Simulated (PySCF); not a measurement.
# C₅H₉FOSi: a tour of settings, part 3 of 3

PySCF 2.14.0. Atoms count from 0. The steps go on from the part before.

### 5 J couplings: HSE06/IGLO-II

What the job is given:

```
{"job": {"kind": "j", "xc": "HSE06", "basis": "IGLO-II", "grid": 4}, "charge": 0, "multiplicity": 1}
C      2.899544     0.007950     0.185012
O      1.621515     0.565124     0.295563
Si     0.221521    -0.167975     0.656459
C     -0.627000    -1.175142    -0.730820
C     -1.909953    -0.435740    -0.966739
C     -2.101963     0.677806    -0.283232
F     -3.232228     1.416279    -0.426592
C     -1.095071     1.194920     0.683156
H      3.166079    -0.527985     1.097784
H      2.948501    -0.686323    -0.656179
H      3.607045     0.821317     0.024311
H      0.316320    -0.950496     1.894817
H     -0.845721    -2.210733    -0.467512
H     -0.052157    -1.212335    -1.659350
H     -2.630967    -0.811725    -1.675620
H     -0.733624     2.171741     0.360722
H     -1.558839     1.335346     1.658310
```

Level: HSE06/IGLO-II indirect spin-spin coupling, non-relativistic, gas phase.

Log:

```text
coarse grid: 14808 points
cycle   1  E = -659.9819618036  dE =  1.075e+00  |g| = 8.645e-01  |ddm| = 3.223e+00
cycle   2  E = -659.7835512174  dE =  1.984e-01  |g| = 1.344e+00  |ddm| = 1.625e+00
cycle   3  E = -660.1107858100  dE = -3.272e-01  |g| = 1.710e-01  |ddm| = 1.181e+00
cycle   4  E = -660.1159490209  dE = -5.163e-03  |g| = 6.305e-02  |ddm| = 1.632e-01
cycle   5  E = -660.1167303945  dE = -7.814e-04  |g| = 9.866e-03  |ddm| = 4.812e-02
cycle   6  E = -660.1167425953  dE = -1.220e-05  |g| = 5.069e-03  |ddm| = 9.409e-03
cycle   7  E = -660.1167474692  dE = -4.874e-06  |g| = 1.008e-03  |ddm| = 4.050e-03
final grid: 370432 points
cycle   8  E = -660.1318107837  dE = -1.138e-04  |g| = 1.159e-02  |ddm| = 2.593e-02
cycle   9  E = -660.1317787410  dE =  3.204e-05  |g| = 1.749e-02  |ddm| = 1.713e-02
cycle  10  E = -660.1318304262  dE = -5.169e-05  |g| = 2.083e-03  |ddm| = 1.223e-02
cycle  11  E = -660.1318311446  dE = -7.185e-07  |g| = 7.527e-04  |ddm| = 1.917e-03
cycle  12  E = -660.1318312597  dE = -1.151e-07  |g| = 2.317e-04  |ddm| = 6.542e-04
cycle  13  E = -660.1318312540  dE =  5.643e-09  |g| = 6.736e-05  |ddm| = 1.899e-04
cycle  14  E = -660.1318312720  dE = -1.799e-08  |g| = 1.070e-05  |ddm| = 4.855e-05
cycle  15  E = -660.1318312720  dE = -1.501e-11  |g| = 3.969e-06  |ddm| = 1.001e-05
converged SCF energy = -660.1318312720

Indirect spin-spin couplings (Hz)
  i      j    bonds     total        FC       PSO       DSO        SD
  0 C    1 O    1     19.367    20.951    -1.458    -0.127         -
  0 C    2 Si   2      2.488     2.149     0.324     0.050    -0.035
  0 C    3 C    3     -0.059    -0.060     0.023    -0.021         -
  0 C    5 C    4      0.404     0.415     0.042    -0.052         -
  0 C    6 F    5      1.073     1.079     0.180    -0.210     0.024
  0 C    7 C    3      2.566     2.606     0.034    -0.075         -
  0 C    8 H    1    123.327   122.453     0.064     0.810         -
  0 C    9 H    1    124.634   123.763     0.059     0.812         -
  0 C   10 H    1    134.019   133.278    -0.029     0.770         -
  0 C   11 H    3      0.718     0.742     0.086    -0.110         -
  0 C   15 H    4     -0.258    -0.226     0.180    -0.212         -
  1 O    2 Si   1    -29.197   -22.625    -6.763     0.069     0.121
  1 O    3 C    2     -0.838    -0.842    -0.009     0.013         -
  1 O    4 C    3     -0.100    -0.133     0.008     0.025         -
  1 O    5 C    3     -2.595    -2.597    -0.010     0.012         -
  1 O    6 F    4     -3.303    -3.326    -0.123     0.106     0.040
  1 O    7 C    2     -9.819    -9.911     0.106    -0.014         -
  1 O    8 H    2     -2.054    -1.283    -0.865     0.094         -
  1 O    9 H    2     -2.509    -1.747    -0.851     0.088         -
  1 O   10 H    2     -9.313    -8.596    -0.772     0.055         -
  1 O   11 H    2     -4.113    -4.297     0.014     0.170         -
  1 O   12 H    3     -0.900    -0.987    -0.101     0.188         -
  1 O   13 H    3     -0.826    -0.860     0.078    -0.044         -
  1 O   14 H    4     -0.426    -0.460    -0.127     0.161         -
  1 O   15 H    3     -1.762    -1.732     0.120    -0.150         -
  1 O   16 H    3     -2.008    -2.050    -0.083     0.126         -
  2 Si   3 C    1    -46.586   -46.579     1.396    -0.132    -1.272
  2 Si   4 C    2      0.850     0.643     0.195    -0.033     0.045
  2 Si   5 C    2    -16.203   -16.165     0.064    -0.063    -0.039
  2 Si   6 F    3    -22.310   -23.076     0.631     0.179    -0.045
  2 Si   7 C    1    -60.364   -60.818     1.818    -0.138    -1.226
  2 Si   8 H    3     -2.006    -2.150     0.106     0.043    -0.005
  2 Si   9 H    3     -0.457    -0.579     0.062     0.078    -0.018
  2 Si  10 H    3    -12.764   -12.623    -0.397     0.370    -0.114
  2 Si  11 H    1   -199.313  -199.889     1.253    -0.454    -0.223
  2 Si  12 H    2      3.984     3.914     0.196     0.027    -0.153
  2 Si  13 H    2      7.562     7.754     0.001     0.019    -0.212
  2 Si  14 H    3    -16.394   -16.486    -0.218     0.269     0.040
  2 Si  15 H    2      7.598     7.642     0.088     0.026    -0.158
  2 Si  16 H    2      5.892     5.826     0.225     0.012    -0.171
  3 C    4 C    1     34.909    35.654    -0.999     0.254         -
  3 C    5 C    2     10.412    10.401    -0.036     0.047         -
  3 C    6 F    3     -0.267     1.951    -2.566    -0.306     0.653
  3 C    7 C    2      6.215     6.411    -0.218     0.022         -
  3 C    9 H    4      0.186     0.162    -0.129     0.153         -
  3 C   11 H    2     12.027    12.175    -0.021    -0.128         -
  3 C   12 H    1    116.193   114.207     1.036     0.950         -
  3 C   13 H    1    114.055   112.024     1.053     0.977         -
  3 C   14 H    2      1.846     1.882     0.188    -0.224         -
  3 C   15 H    3     -1.045    -0.945     0.142    -0.242         -
  3 C   16 H    3      1.532     1.632     0.190    -0.290         -
  4 C    5 C    1     89.337    97.557    -8.529     0.310         -
  4 C    6 F    2     20.055    29.987   -20.147    -0.174    10.389
  4 C    7 C    2     11.169    11.450    -0.284     0.003         -
  4 C   11 H    3      0.910     1.017     0.131    -0.238         -
  4 C   12 H    2     -7.810    -7.817     0.008    -0.001         -
  4 C   13 H    2     -8.573    -8.612     0.024     0.015         -
  4 C   14 H    1    149.312   148.216     0.064     1.032         -
  4 C   15 H    3      5.066     5.146     0.226    -0.306         -
  4 C   16 H    3      4.475     4.537     0.283    -0.346         -
  5 C    6 F    1   -354.919  -348.897    -8.395     0.940     1.433
  5 C    7 C    1     41.511    42.982    -1.795     0.324         -
  5 C   11 H    3      3.314     3.409     0.077    -0.172         -
  5 C   12 H    3      7.550     7.626     0.167    -0.243         -
  5 C   13 H    3      7.861     7.970     0.085    -0.194         -
  5 C   14 H    2     -4.571    -2.999    -1.316    -0.256         -
  5 C   15 H    2    -11.455   -11.387    -0.216     0.148         -
  5 C   16 H    2    -11.301   -11.227    -0.211     0.136         -
  6 F    7 C    2      9.672    13.995    -5.171    -0.044     0.892
  6 F    8 H    6     -0.194    -0.094     0.640    -0.785     0.045
  6 F    9 H    6     -0.160    -0.033     0.554    -0.665    -0.016
  6 F   11 H    4      2.953     3.292     0.744    -1.020    -0.062
  6 F   12 H    4      5.635     5.862     0.945    -1.201     0.029
  6 F   13 H    4      7.356     7.589     0.870    -1.162     0.059
  6 F   14 H    3      4.973     9.365    -3.422    -0.196    -0.773
  6 F   15 H    3     -3.191    -3.867     0.992    -0.192    -0.123
  6 F   16 H    3      0.162    -0.297     0.770    -0.091    -0.221
  7 C    8 H    4     -0.306    -0.257     0.190    -0.240         -
  7 C    9 H    4     -0.191    -0.132     0.195    -0.253         -
  7 C   10 H    4     -0.177    -0.146     0.163    -0.194         -
  7 C   11 H    2      9.487     9.642     0.011    -0.166         -
  7 C   12 H    3      0.351     0.431     0.211    -0.291         -
  7 C   13 H    3     -1.298    -1.208     0.143    -0.234         -
  7 C   14 H    3      5.547     5.633     0.381    -0.466         -
  7 C   15 H    1    120.424   118.461     0.886     1.078         -
  7 C   16 H    1    114.075   111.987     1.031     1.056         -
  8 H    9 H    2    -10.864   -10.773     2.280    -2.371         -
  8 H   10 H    2    -11.897   -11.764     2.402    -2.534         -
  8 H   11 H    4      0.234     0.141    -0.854     0.947         -
  9 H   10 H    2    -11.611   -11.483     2.400    -2.528         -
  9 H   16 H    5     -0.212    -0.024     1.049    -1.236         -
 10 H   11 H    4     -0.436    -0.248     1.212    -1.400         -
 11 H   12 H    3      1.305     1.307    -0.352     0.350         -
 11 H   13 H    3      0.821     1.161     1.381    -1.721         -
 11 H   14 H    4      1.581     1.780     1.161    -1.360         -
 11 H   15 H    3      1.403     1.770     1.463    -1.830         -
 11 H   16 H    3      2.019     2.043    -0.297     0.274         -
 12 H   13 H    2    -19.827   -20.051     1.994    -1.769         -
 12 H   14 H    3      4.514     4.556     0.379    -0.421         -
 12 H   15 H    4      3.059     3.287     1.570    -1.798         -
 12 H   16 H    4      0.943     1.123     0.932    -1.113         -
 13 H   14 H    3      4.178     4.228     0.495    -0.546         -
 13 H   15 H    4      1.900     2.052     0.664    -0.816         -
 13 H   16 H    4      3.201     3.430     1.567    -1.796         -
 14 H   15 H    4     -2.948    -2.782     1.531    -1.697         -
 14 H   16 H    4     -2.759    -2.589     1.587    -1.757         -
 15 H   16 H    2    -20.262   -20.533     1.884    -1.613         -
```

Run time: 5.6 min. Hardware: 1 thread, shared host.

This run: J(C5,F6) -354.9 Hz, J(Si2,H11) -199.3 Hz, J(C4,H14) 149.3 Hz (means over like pairs).

### 6 Side by side: spin-spin couplings

Couplings (Hz), each a mean over the pairs like the one named, with basis size and wall time:

| run | C5–F6 | Si2–H11 | C4–C5 | C4–H14 | C0–H8 | C7–H15 | C3–H12 | functions | time |
| --- | --- | --- | --- | --- | --- | --- | --- | --- | --- |
| OPBE/pcSseg-0 in chloroform | -508.8 | -283.8 | 170.5 | 169.5 | 138.8 | 126.5 | 122.4 | 94 | 37 s |
| HSE06/IGLO-II | -354.9 | -199.3 | 89.3 | 149.3 | 127.3 | 120.4 | 116.2 | 243 | 5.6 min |

### 7 Outcome

This closing draws on all 3 parts.

| quantity | value |
| --- | --- |
| ¹³C shifts against TMS (PBE0/pcSseg-1) | 172.1, 109.5, 53.7, 19.5, 17.1 ppm |
| ¹H shifts against TMS (PBE0/pcSseg-1, means over atoms taken as alike) | 5.38, 5.32, 3.86, 1.84, 1.71, 1.68, 1.47 ppm |
| ¹⁷O shifts against H2O (PBE0/pcSseg-1) | 14.7 ppm |
| ²⁹Si shifts against TMS (PBE0/pcSseg-1) | 8.5 ppm |
| ¹⁹F shifts against CFCl3 (PBE0/pcSseg-1) | -98.0 ppm |
| lowest singlet (PBE0/def2-SVPD) | 6.31 eV (196 nm), f = 0.003 |
| brightest single state of those computed | state 5, 7.23 eV, f = 0.091 |
| lowest triplet | 4.44 eV |
| largest coupling of the table (OPBE/pcSseg-0) | ¹J(C,F) C5–F6, -508.8 Hz |
| range of J(C5,F6), mean over like pairs | -508.8 to -354.9 Hz |

**Reading.** Single values in the summary come from the first run of each kind that ended normally (PBE0/pcSseg-1; PBE0/def2-SVPD; OPBE/pcSseg-0), which need not be the best level. At PBE0/pcSseg-1: The largest span, 205 ppm, is at F6, where the paramagnetic term is -205 ppm. The first singlet state (HOMO→LUMO 0.77, HOMO→LUMO+2 0.17) lies at 6.31 eV and is weak; of the 6 states computed, the strongest absorption comes from state 5 at 7.23 eV. The lowest triplet lies 1.87 eV below the lowest singlet (triplets in Tamm-Dancoff, singlets in full TDDFT). States above −ε(HOMO) lie where TDDFT describes them poorly and they hang on the basis; the brightest is among them. Of the pairs tabulated at OPBE/pcSseg-0, C5–F6 couples most strongly (-508.8 Hz; Fermi contact -503.4 Hz). Couplings across rotatable bonds belong to this one conformer; where others are populated, the observed values are averages. The coupling C5–F6, as a mean over pairs of its kind, runs from -508.8 Hz (OPBE/pcSseg-0 in chloroform) to -354.9 Hz (HSE06/IGLO-II). Couplings from bases without tight functions are rough.
